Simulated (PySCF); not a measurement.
# CH6O3Si: core binding energies at several levels of theory

Aim: compute the core binding energies of CH6O3Si (`CO[SiH](O)O`) at several levels, and see how far they spread and what each costs.

Programs: PySCF 2.14.0, with density-fitted response routines of our own. Each step states its level of theory. These are calculated values for one molecule in the gas phase, unless marked as measured. Atoms are numbered from 0 throughout.

## Step 1: The starting structure

11 atoms, charge 0, multiplicity 1; geometry from: GFN2-xTB. The atoms were then displaced at random by about 0.01 Å, so the start is not that level's minimum.

Bonds of the start (Å): C0–O1 1.43, O1–Si2 1.63, Si2–O3 1.62, Si2–O4 1.61, C0–H5 1.06, C0–H6 1.10, C0–H7 1.10, Si2–H8 1.43, O3–H9 0.99, O4–H10 0.96.

## Step 2: Optimising the geometry at PBE0-D3(BJ)/def2-SVP

What the job is given:

```
{"job": {"xc": "PBE0", "basis": "def2-SVP", "d3": "d3bj", "grid": 1, "shake": 0.01, "kind": "geom"}, "charge": 0, "multiplicity": 1}
C      1.791670     0.225470     0.167540
O      0.433360     0.653960     0.252640
Si    -0.869440    -0.047200    -0.436590
O     -0.856000    -1.619960    -0.052400
O     -2.161730     0.669030     0.191090
H      1.868540    -0.798940     0.421590
H      2.364650     0.854040     0.858480
H      2.164130     0.405550    -0.856260
H     -0.827450     0.108100    -1.860610
H     -1.725190    -2.085210    -0.040410
H     -2.144430     1.609340     0.379190
```

Launch:

```bash
$ OMP_NUM_THREADS=1 python probes_run.py task.json out
```

One launch serves the whole session: the jobs run in the order shown.

The program printed:

```text
step   0  E = -556.29189452  max force = 0.039185
step   1  E = -556.29780226  max force = 0.007969
step   2  E = -556.29805103  max force = 0.001259
step   3  E = -556.29809300  max force = 0.001277
step   4  E = -556.29811767  max force = 0.001258
step   5  E = -556.29813592  max force = 0.000650
step   6  E = -556.29816588  max force = 0.001585
step   7  E = -556.29824992  max force = 0.004272
step   8  E = -556.29840095  max force = 0.005580
step   9  E = -556.29324064  max force = 0.015071
step  10  E = -556.29827204  max force = 0.010064
step  11  E = -556.29904020  max force = 0.006546
step  12  E = -556.29929733  max force = 0.004578
step  13  E = -556.29970289  max force = 0.003063
step  14  E = -556.29982733  max force = 0.003043
step  15  E = -556.30001487  max force = 0.002063
step  16  E = -556.30009491  max force = 0.000975
step  17  E = -556.30012037  max force = 0.000962
step  18  E = -556.30014485  max force = 0.001061
step  19  E = -556.30017508  max force = 0.000877
step  20  E = -556.30020229  max force = 0.001043
step  21  E = -556.30023639  max force = 0.001266
step  22  E = -556.30027141  max force = 0.001055
step  23  E = -556.30029853  max force = 0.001053
step  24  E = -556.30031317  max force = 0.000557
step  25  E = -556.30032216  max force = 0.000448
optimisation converged
```

Wall time 96 s (1 thread of Arm Neoverse V1, shared host); peak memory 0.43 GiB.

Along the way: (the energy doesn't fall at every step)

```tsv
step	energy from step 0 (eV)	largest force component (eV/Å)
0	0.0000	2.0150
1	-0.1608	0.4098
2	-0.1675	0.0647
3	-0.1687	0.0657
4	-0.1693	0.0647
5	-0.1698	0.0334
6	-0.1707	0.0815
7	-0.1729	0.2197
8	-0.1770	0.2869
9	-0.0366	0.7750
10	-0.1735	0.5175
11	-0.1944	0.3366
12	-0.2014	0.2354
13	-0.2125	0.1575
14	-0.2159	0.1565
15	-0.2210	0.1061
16	-0.2231	0.0501
17	-0.2238	0.0495
18	-0.2245	0.0546
19	-0.2253	0.0451
20	-0.2261	0.0536
21	-0.2270	0.0651
22	-0.2279	0.0543
23	-0.2287	0.0541
24	-0.2291	0.0286
25	-0.2293	0.0230
```

Close pairs (by a distance rule), those that changed most:

```tsv
bond	before (Å)	after (Å)	change (Å)
Si2–H8	1.433	1.482	+0.049
C0–H5	1.058	1.103	+0.045
Si2–O4	1.605	1.647	+0.042
Si2–O3	1.619	1.659	+0.040
O3–H9	0.986	0.961	-0.025
C0–O1	1.427	1.402	-0.025
O1–Si2	1.632	1.646	+0.014
C0–H6	1.096	1.101	+0.005
```

The end geometry stands in the next job.

```tsv
at the end point	value
point group (found at 0.08 Å tolerance)	C1
rotational constants (GHz, main isotopes)	6.432, 3.059, 2.304
dipole moment (D)	1.38
```

## Step 3: Core holes by ΔSCF: SCAN, X2C

What the job is given:

```
{"job": {"kind": "xps"}, "charge": 0, "multiplicity": 1}
C      1.772227    -0.007076     0.126481
O      0.596812     0.733618    -0.061220
Si    -0.866545     0.142960    -0.529322
O     -1.028259    -1.292000     0.287251
O     -2.015190     1.260192    -0.149328
H      1.565347    -1.016140     0.521346
H      2.415991     0.521539     0.846552
H      2.334774    -0.109688    -0.818454
H     -0.999036    -0.064990    -1.991036
H     -1.784106    -1.840355     0.060346
H     -1.953702     1.646353     0.730027
```

Method: delta-SCF UKS SCAN, pcX-2 on the ionised atom, pcseg-1 elsewhere, spin-free X2C.

The program printed:

```text
ground state, core basis on atom 0 (C), 135 functions
  cycle   1  E = -557.35810087  |g| = 1.06e+00
  cycle   2  E = -556.93920077  |g| = 1.81e+00
  cycle   3  E = -557.56499000  |g| = 1.00e-01
  cycle   4  E = -557.56649251  |g| = 6.14e-02
  cycle   5  E = -557.56713682  |g| = 1.93e-02
  cycle   6  E = -557.56720555  |g| = 5.46e-03
  cycle   7  E = -557.56721229  |g| = 1.31e-03
  cycle   8  E = -557.56721255  |g| = 3.07e-04
  E(ground) = -557.61117889 Eh
hole in C 1s of atom 0
  cycle   1  E = -546.27665129  |g| = 1.49e+00
  cycle   2  E = -543.88149831  |g| = 2.51e+00
  cycle   3  E = -546.48704057  |g| = 9.07e-01
  cycle   4  E = -546.76977441  |g| = 3.76e-01
  cycle   5  E = -546.81560352  |g| = 1.28e-01
  cycle   6  E = -546.82054243  |g| = 5.30e-02
  cycle   7  E = -546.82155840  |g| = 1.29e-02
  cycle   8  E = -546.82162966  |g| = 5.41e-03
  cycle   9  E = -546.82164400  |g| = 3.29e-03
  cycle  10  E = -546.82165052  |g| = 1.50e-03
  cycle  11  E = -546.82165156  |g| = 4.31e-04
  E(ion) = -546.86467169 Eh   <S^2> = 0.7716   hole on atom = 1.000   binding energy = 292.427 eV
ground state, core basis on atom 1 (O), 135 functions
  cycle   1  E = -557.59976271  |g| = 9.93e-02
  cycle   2  E = -557.59902857  |g| = 7.75e-02
  cycle   3  E = -557.59952018  |g| = 5.85e-02
  cycle   4  E = -557.60009973  |g| = 5.41e-03
  cycle   5  E = -557.60010596  |g| = 1.17e-03
  cycle   6  E = -557.60010597  |g| = 2.70e-04
  E(ground) = -557.64210693 Eh
hole in O 1s of atom 1
  cycle   1  E = -537.00034334  |g| = 2.23e+00
  cycle   2  E = -536.54067376  |g| = 2.21e+00
  cycle   3  E = -537.76127077  |g| = 4.40e-01
  cycle   4  E = -537.78828756  |g| = 2.90e-01
  cycle   5  E = -537.81885829  |g| = 6.41e-02
  cycle   6  E = -537.82018172  |g| = 2.37e-02
  cycle   7  E = -537.82037654  |g| = 7.46e-03
  cycle   8  E = -537.82039627  |g| = 1.93e-03
  cycle   9  E = -537.82039956  |g| = 7.63e-04
  cycle  10  E = -537.82039975  |g| = 1.41e-04
  E(ion) = -537.86249441 Eh   <S^2> = 0.7618   hole on atom = 1.000   binding energy = 538.231 eV
ground state, core basis on atom 2 (Si), 146 functions
  cycle   1  E = -557.68266605  |g| = 3.02e-01
  cycle   2  E = -557.68070867  |g| = 1.45e-01
  cycle   3  E = -557.67999219  |g| = 1.52e-01
  cycle   4  E = -557.68418736  |g| = 2.17e-02
  cycle   5  E = -557.68426543  |g| = 3.40e-03
  cycle   6  E = -557.68426917  |g| = 8.73e-04
  cycle   7  E = -557.68426567  |g| = 1.78e-04
  E(ground) = -557.68759115 Eh
hole in Si 1s of atom 2
  cycle   1  E = -488.71973670  |g| = 4.35e+00
  cycle   2  E = -488.80291704  |g| = 2.20e+00
  cycle   3  E = -489.29510445  |g| = 1.01e+00
  cycle   4  E = -489.70338052  |g| = 3.69e-01
  cycle   5  E = -489.74669535  |g| = 1.08e-01
  cycle   6  E = -489.75127667  |g| = 3.88e-02
  cycle   7  E = -489.75154124  |g| = 2.76e-02
  cycle   8  E = -489.75182256  |g| = 4.19e-03
  cycle   9  E = -489.75183100  |g| = 1.52e-03
  cycle  10  E = -489.75183283  |g| = 1.85e-04
  E(ion) = -489.76206932 Eh   <S^2> = 0.7519   hole on atom = 1.000   binding energy = 1848.348 eV
hole in Si 2p of atom 2
  cycle   1  E = -553.38721187  |g| = 1.24e+00
  cycle   2  E = -553.24890135  |g| = 1.17e+00
  cycle   3  E = -553.61823060  |g| = 4.31e-01
  cycle   4  E = -553.68891378  |g| = 1.17e-01
  cycle   5  E = -553.69320950  |g| = 4.01e-02
  cycle   6  E = -553.69371983  |g| = 2.20e-02
  cycle   7  E = -553.69388895  |g| = 6.21e-03
  cycle   8  E = -553.69390111  |g| = 2.00e-03
  cycle   9  E = -553.69390282  |g| = 2.64e-04
  E(ion) = -553.70699294 Eh   <S^2> = 0.7516   hole on atom = 1.003   binding energy = 108.318 eV
  2p3/2 = 108.139 eV   2p1/2 = 108.765 eV
ground state, core basis on atom 3 (O), 135 functions
  cycle   1  E = -557.59888809  |g| = 1.02e-01
  cycle   2  E = -557.59815573  |g| = 8.01e-02
  cycle   3  E = -557.59870926  |g| = 5.82e-02
  cycle   4  E = -557.59930357  |g| = 4.69e-03
  cycle   5  E = -557.59930921  |g| = 9.06e-04
  cycle   6  E = -557.59930723  |g| = 3.72e-04
  E(ground) = -557.64067524 Eh
hole in O 1s of atom 3
  cycle   1  E = -536.99335238  |g| = 2.22e+00
  cycle   2  E = -535.94549162  |g| = 2.40e+00
  cycle   3  E = -537.58569993  |g| = 7.30e-01
  cycle   4  E = -537.69555093  |g| = 5.24e-01
  cycle   5  E = -537.79474633  |g| = 1.08e-01
  cycle   6  E = -537.79791997  |g| = 5.60e-02
  cycle   7  E = -537.79906451  |g| = 1.44e-02
  cycle   8  E = -537.79913689  |g| = 6.02e-03
  cycle   9  E = -537.79915476  |g| = 1.40e-03
  cycle  10  E = -537.79915559  |g| = 5.23e-04
  cycle  11  E = -537.79915724  |g| = 1.13e-04
  E(ion) = -537.84164478 Eh   <S^2> = 0.7616   hole on atom = 1.000   binding energy = 538.759 eV
```

Wall time 26 s (1 thread of Arm Neoverse V1, shared host); peak memory 0.46 GiB.

Binding energies by hole, beside the orbital energy of the ground state; the difference holds orbital relaxation and, for a density functional, its self-interaction error:

```tsv
hole	stands for	environment	ΔSCF (eV; 2p as the shell's mean)	−ε (eV)	⟨S²⟩
C1s on C0	C0	methyl carbon bonded to O	292.43	274.9	0.772
O1s on O1	O1	oxygen bonded to C, Si	538.23	516.5	0.762
Si1s on Si2	Si2	silicon bonded to 3 O, H	1848.35	1794.4	0.752
Si2p on Si2	Si2	silicon bonded to 3 O, H	108.35	97.0	0.752
O1s on O3	O3, O4	oxygen bonded to Si, H	538.76	516.7	0.762
```

Each hole run stands for the others of its class of like atoms.

With the spin-orbit splitting: Si2 2p3/2 108.14, 2p1/2 108.76 eV. The table gives each 2p level as the mean over the whole 2p shell (two parts 2p3/2, one part 2p1/2), which differs a little from the single hole in the log.

## Step 4: Core-electron binding energies: B3LYP, X2C

Settings changed since step 3:

```diff
@@ -1,2 +1,2 @@
-{"job": {"kind": "xps"}, "charge": 0, "multiplicity": 1}
+{"job": {"kind": "xps", "xc": "B3LYP"}, "charge": 0, "multiplicity": 1}
 C      1.772227    -0.007076     0.126481
```

Level: delta-SCF UKS B3LYP, pcX-2 on the ionised atom, pcseg-1 elsewhere, spin-free X2C.

The program printed:

```text
ground state, core basis on atom 0 (C), 135 functions
  cycle   1  E = -557.48625437  |g| = 1.09e+00
  cycle   2  E = -557.14473979  |g| = 1.73e+00
  cycle   3  E = -557.70215045  |g| = 6.84e-02
  cycle   4  E = -557.70282093  |g| = 4.10e-02
  cycle   5  E = -557.70309981  |g| = 1.34e-02
  cycle   6  E = -557.70313053  |g| = 2.76e-03
  cycle   7  E = -557.70313149  |g| = 4.46e-04
  E(ground) = -557.70265617 Eh
hole in C 1s of atom 0
  cycle   1  E = -546.41509938  |g| = 1.50e+00
  cycle   2  E = -545.46577222  |g| = 2.01e+00
  cycle   3  E = -546.86795702  |g| = 4.64e-01
  cycle   4  E = -546.91001664  |g| = 3.46e-01
  cycle   5  E = -546.95265737  |g| = 5.63e-02
  cycle   6  E = -546.95381493  |g| = 1.75e-02
  cycle   7  E = -546.95392670  |g| = 5.51e-03
  cycle   8  E = -546.95393902  |g| = 1.62e-03
  cycle   9  E = -546.95394216  |g| = 8.15e-04
  cycle  10  E = -546.95394163  |g| = 5.79e-04
  cycle  11  E = -546.95394234  |g| = 8.24e-05
  E(ion) = -546.95351452 Eh   <S^2> = 0.7609   hole on atom = 1.000   binding energy = 292.499 eV
ground state, core basis on atom 1 (O), 135 functions
  cycle   1  E = -557.73433672  |g| = 6.83e-02
  cycle   2  E = -557.73413714  |g| = 4.54e-02
  cycle   3  E = -557.73427566  |g| = 3.54e-02
  cycle   4  E = -557.73448075  |g| = 2.39e-03
  cycle   5  E = -557.73448245  |g| = 5.77e-04
  cycle   6  E = -557.73448214  |g| = 1.23e-04
  E(ground) = -557.73410882 Eh
hole in O 1s of atom 1
  cycle   1  E = -537.14930498  |g| = 2.24e+00
  cycle   2  E = -536.80295806  |g| = 2.17e+00
  cycle   3  E = -537.92950358  |g| = 3.40e-01
  cycle   4  E = -537.94945575  |g| = 1.95e-01
  cycle   5  E = -537.96306161  |g| = 3.70e-02
  cycle   6  E = -537.96349624  |g| = 1.07e-02
  cycle   7  E = -537.96353869  |g| = 3.05e-03
  cycle   8  E = -537.96354266  |g| = 1.11e-03
  cycle   9  E = -537.96354273  |g| = 2.59e-04
  E(ion) = -537.96326000 Eh   <S^2> = 0.7567   hole on atom = 1.000   binding energy = 537.992 eV
ground state, core basis on atom 2 (Si), 146 functions
  cycle   1  E = -557.79155284  |g| = 1.79e-01
  cycle   2  E = -557.79122302  |g| = 9.25e-02
  cycle   3  E = -557.79171752  |g| = 6.81e-02
  cycle   4  E = -557.79251382  |g| = 1.45e-02
  cycle   5  E = -557.79254711  |g| = 1.91e-03
  cycle   6  E = -557.79255146  |g| = 4.66e-04
  E(ground) = -557.79223968 Eh
hole in Si 1s of atom 2
  cycle   1  E = -488.86432341  |g| = 4.39e+00
  cycle   2  E = -489.14856251  |g| = 2.06e+00
  cycle   3  E = -489.62260876  |g| = 8.41e-01
  cycle   4  E = -489.87370108  |g| = 3.32e-01
  cycle   5  E = -489.91140586  |g| = 7.66e-02
  cycle   6  E = -489.91386592  |g| = 2.03e-02
  cycle   7  E = -489.91398403  |g| = 9.26e-03
  cycle   8  E = -489.91401518  |g| = 1.48e-03
  cycle   9  E = -489.91401574  |g| = 2.65e-04
  E(ion) = -489.91374517 Eh   <S^2> = 0.7515   hole on atom = 1.000   binding energy = 1847.068 eV
hole in Si 2p of atom 2
  cycle   1  E = -553.50126650  |g| = 1.23e+00
  cycle   2  E = -553.47503923  |g| = 1.05e+00
  cycle   3  E = -553.76606376  |g| = 3.38e-01
  cycle   4  E = -553.80779640  |g| = 8.94e-02
  cycle   5  E = -553.81040830  |g| = 2.58e-02
  cycle   6  E = -553.81066377  |g| = 1.05e-02
  cycle   7  E = -553.81070359  |g| = 1.50e-03
  cycle   8  E = -553.81070448  |g| = 6.49e-04
  cycle   9  E = -553.81070434  |g| = 1.42e-04
  E(ion) = -553.81044479 Eh   <S^2> = 0.7518   hole on atom = 1.003   binding energy = 108.350 eV
  2p3/2 = 108.172 eV   2p1/2 = 108.793 eV
ground state, core basis on atom 3 (O), 135 functions
  cycle   1  E = -557.73378665  |g| = 7.16e-02
  cycle   2  E = -557.73358753  |g| = 4.84e-02
  cycle   3  E = -557.73378566  |g| = 3.54e-02
  cycle   4  E = -557.73399967  |g| = 3.16e-03
  cycle   5  E = -557.73400284  |g| = 7.00e-04
  cycle   6  E = -557.73400317  |g| = 2.19e-04
  E(ground) = -557.73346616 Eh
hole in O 1s of atom 3
  cycle   1  E = -537.14058127  |g| = 2.23e+00
  cycle   2  E = -536.87865142  |g| = 2.10e+00
  cycle   3  E = -537.90496744  |g| = 3.46e-01
  cycle   4  E = -537.91692899  |g| = 2.56e-01
  cycle   5  E = -537.94109641  |g| = 2.41e-02
  cycle   6  E = -537.94129515  |g| = 5.01e-03
  cycle   7  E = -537.94130125  |g| = 3.16e-03
  cycle   8  E = -537.94130573  |g| = 8.86e-04
  cycle   9  E = -537.94130539  |g| = 4.14e-04
  E(ion) = -537.94075919 Eh   <S^2> = 0.7566   hole on atom = 1.000   binding energy = 538.587 eV
```

Wall time 29 s (1 thread of Arm Neoverse V1, shared host); peak memory 0.52 GiB.

Binding energies by hole, beside the orbital energy of the ground state; the difference holds orbital relaxation and, for a density functional, its self-interaction error:

```tsv
hole	stands for	environment	ΔSCF (eV; 2p as the shell's mean)	−ε (eV)	⟨S²⟩
C1s on C0	C0	methyl carbon bonded to O	292.50	278.3	0.761
O1s on O1	O1	oxygen bonded to C, Si	537.99	520.8	0.757
Si1s on Si2	Si2	silicon bonded to 3 O, H	1847.07	1804.0	0.752
Si2p on Si2	Si2	silicon bonded to 3 O, H	108.38	99.7	0.752
O1s on O3	O3, O4	oxygen bonded to Si, H	538.59	521.0	0.757
```

Each hole run stands for the others of its class of like atoms.

With the spin-orbit splitting: Si2 2p3/2 108.17, 2p1/2 108.79 eV. The table gives each 2p level as the mean over the whole 2p shell (two parts 2p3/2, one part 2p1/2), which differs a little from the single hole in the log.

## Step 5: X-ray photoelectron lines: PBE0, X2C

Settings changed since step 4:

```diff
@@ -1,2 +1,2 @@
-{"job": {"kind": "xps", "xc": "B3LYP"}, "charge": 0, "multiplicity": 1}
+{"job": {"kind": "xps", "xc": "PBE0"}, "charge": 0, "multiplicity": 1}
 C      1.772227    -0.007076     0.126481
```

Level: delta-SCF UKS PBE0, pcX-2 on the ionised atom, pcseg-1 elsewhere, spin-free X2C.

The program printed:

```text
ground state, core basis on atom 0 (C), 135 functions
  cycle   1  E = -557.08093549  |g| = 9.84e-01
  cycle   2  E = -556.87813341  |g| = 1.43e+00
  cycle   3  E = -557.25889646  |g| = 5.71e-02
  cycle   4  E = -557.25938701  |g| = 3.00e-02
  cycle   5  E = -557.25953332  |g| = 1.06e-02
  cycle   6  E = -557.25955459  |g| = 1.75e-03
  cycle   7  E = -557.25955512  |g| = 3.81e-04
  E(ground) = -557.25924270 Eh
hole in C 1s of atom 0
  cycle   1  E = -545.99461749  |g| = 1.50e+00
  cycle   2  E = -545.43539879  |g| = 1.74e+00
  cycle   3  E = -546.48150878  |g| = 3.57e-01
  cycle   4  E = -546.51178734  |g| = 2.35e-01
  cycle   5  E = -546.53162056  |g| = 4.18e-02
  cycle   6  E = -546.53226187  |g| = 1.37e-02
  cycle   7  E = -546.53233276  |g| = 3.98e-03
  cycle   8  E = -546.53234347  |g| = 1.41e-03
  cycle   9  E = -546.53234679  |g| = 4.59e-04
  E(ion) = -546.53206508 Eh   <S^2> = 0.7642   hole on atom = 1.000   binding energy = 291.901 eV
ground state, core basis on atom 1 (O), 135 functions
  cycle   1  E = -557.29145580  |g| = 9.15e-02
  cycle   2  E = -557.29131606  |g| = 4.17e-02
  cycle   3  E = -557.29131302  |g| = 4.26e-02
  cycle   4  E = -557.29160989  |g| = 2.58e-03
  cycle   5  E = -557.29161256  |g| = 5.12e-04
  cycle   6  E = -557.29161258  |g| = 1.12e-04
  E(ground) = -557.29139528 Eh
hole in O 1s of atom 1
  cycle   1  E = -536.72005550  |g| = 2.24e+00
  cycle   2  E = -536.49163838  |g| = 2.06e+00
  cycle   3  E = -537.50839034  |g| = 3.14e-01
  cycle   4  E = -537.52808350  |g| = 1.60e-01
  cycle   5  E = -537.53722089  |g| = 3.19e-02
  cycle   6  E = -537.53755423  |g| = 8.14e-03
  cycle   7  E = -537.53757837  |g| = 2.78e-03
  cycle   8  E = -537.53758102  |g| = 1.05e-03
  cycle   9  E = -537.53758105  |g| = 2.89e-04
  E(ion) = -537.53748027 Eh   <S^2> = 0.7580   hole on atom = 1.000   binding energy = 537.531 eV
ground state, core basis on atom 2 (Si), 146 functions
  cycle   1  E = -557.34795720  |g| = 2.21e-01
  cycle   2  E = -557.34750660  |g| = 9.42e-02
  cycle   3  E = -557.34770633  |g| = 8.43e-02
  cycle   4  E = -557.34896815  |g| = 1.14e-02
  cycle   5  E = -557.34899022  |g| = 1.59e-03
  cycle   6  E = -557.34898921  |g| = 3.15e-04
  E(ground) = -557.34879298 Eh
hole in Si 1s of atom 2
  cycle   1  E = -488.45295128  |g| = 4.38e+00
  cycle   2  E = -488.85838065  |g| = 1.92e+00
  cycle   3  E = -489.27685646  |g| = 7.43e-01
  cycle   4  E = -489.47405049  |g| = 2.81e-01
  cycle   5  E = -489.50148855  |g| = 6.08e-02
  cycle   6  E = -489.50302700  |g| = 1.52e-02
  cycle   7  E = -489.50309370  |g| = 6.94e-03
  cycle   8  E = -489.50311103  |g| = 1.07e-03
  cycle   9  E = -489.50311211  |g| = 2.39e-04
  E(ion) = -489.50291893 Eh   <S^2> = 0.7516   hole on atom = 1.000   binding energy = 1846.180 eV
hole in Si 2p of atom 2
  cycle   1  E = -553.07182343  |g| = 1.23e+00
  cycle   2  E = -553.09698829  |g| = 9.72e-01
  cycle   3  E = -553.34470522  |g| = 3.03e-01
  cycle   4  E = -553.37864627  |g| = 7.58e-02
  cycle   5  E = -553.38053634  |g| = 2.21e-02
  cycle   6  E = -553.38072521  |g| = 8.17e-03
  cycle   7  E = -553.38075023  |g| = 1.35e-03
  cycle   8  E = -553.38075034  |g| = 6.06e-04
  cycle   9  E = -553.38075058  |g| = 1.52e-04
  E(ion) = -553.38056845 Eh   <S^2> = 0.7523   hole on atom = 1.003   binding energy = 107.981 eV
  2p3/2 = 107.804 eV   2p1/2 = 108.423 eV
ground state, core basis on atom 3 (O), 135 functions
  cycle   1  E = -557.29049296  |g| = 9.31e-02
  cycle   2  E = -557.29035615  |g| = 4.27e-02
  cycle   3  E = -557.29036102  |g| = 4.27e-02
  cycle   4  E = -557.29067834  |g| = 2.25e-03
  cycle   5  E = -557.29068006  |g| = 4.97e-04
  E(ground) = -557.29027650 Eh
hole in O 1s of atom 3
  cycle   1  E = -536.71351062  |g| = 2.23e+00
  cycle   2  E = -536.57779582  |g| = 1.98e+00
  cycle   3  E = -537.48897312  |g| = 3.08e-01
  cycle   4  E = -537.50177118  |g| = 2.04e-01
  cycle   5  E = -537.51709620  |g| = 2.01e-02
  cycle   6  E = -537.51723747  |g| = 3.72e-03
  cycle   7  E = -537.51724133  |g| = 2.61e-03
  cycle   8  E = -537.51724454  |g| = 8.13e-04
  cycle   9  E = -537.51724431  |g| = 3.67e-04
  E(ion) = -537.51681068 Eh   <S^2> = 0.7578   hole on atom = 1.000   binding energy = 538.063 eV
```

Run time: 28 s. Hardware: 1 thread of Arm Neoverse V1, shared host; peak memory 0.52 GiB.

Binding energies by hole, beside the orbital energy of the ground state; the difference holds orbital relaxation and, for a density functional, its self-interaction error:

```tsv
hole	stands for	environment	ΔSCF (eV; 2p as the shell's mean)	−ε (eV)	⟨S²⟩
C1s on C0	C0	methyl carbon bonded to O	291.90	279.6	0.764
O1s on O1	O1	oxygen bonded to C, Si	537.53	523.0	0.758
Si1s on Si2	Si2	silicon bonded to 3 O, H	1846.18	1807.7	0.752
Si2p on Si2	Si2	silicon bonded to 3 O, H	108.01	100.4	0.752
O1s on O3	O3, O4	oxygen bonded to Si, H	538.06	523.1	0.758
```

Each hole run stands for the others of its class of like atoms.

With the spin-orbit splitting: Si2 2p3/2 107.80, 2p1/2 108.42 eV. The table gives each 2p level as the mean over the whole 2p shell (two parts 2p3/2, one part 2p1/2), which differs a little from the single hole in the log.

(Continued in part 2 of 3.)
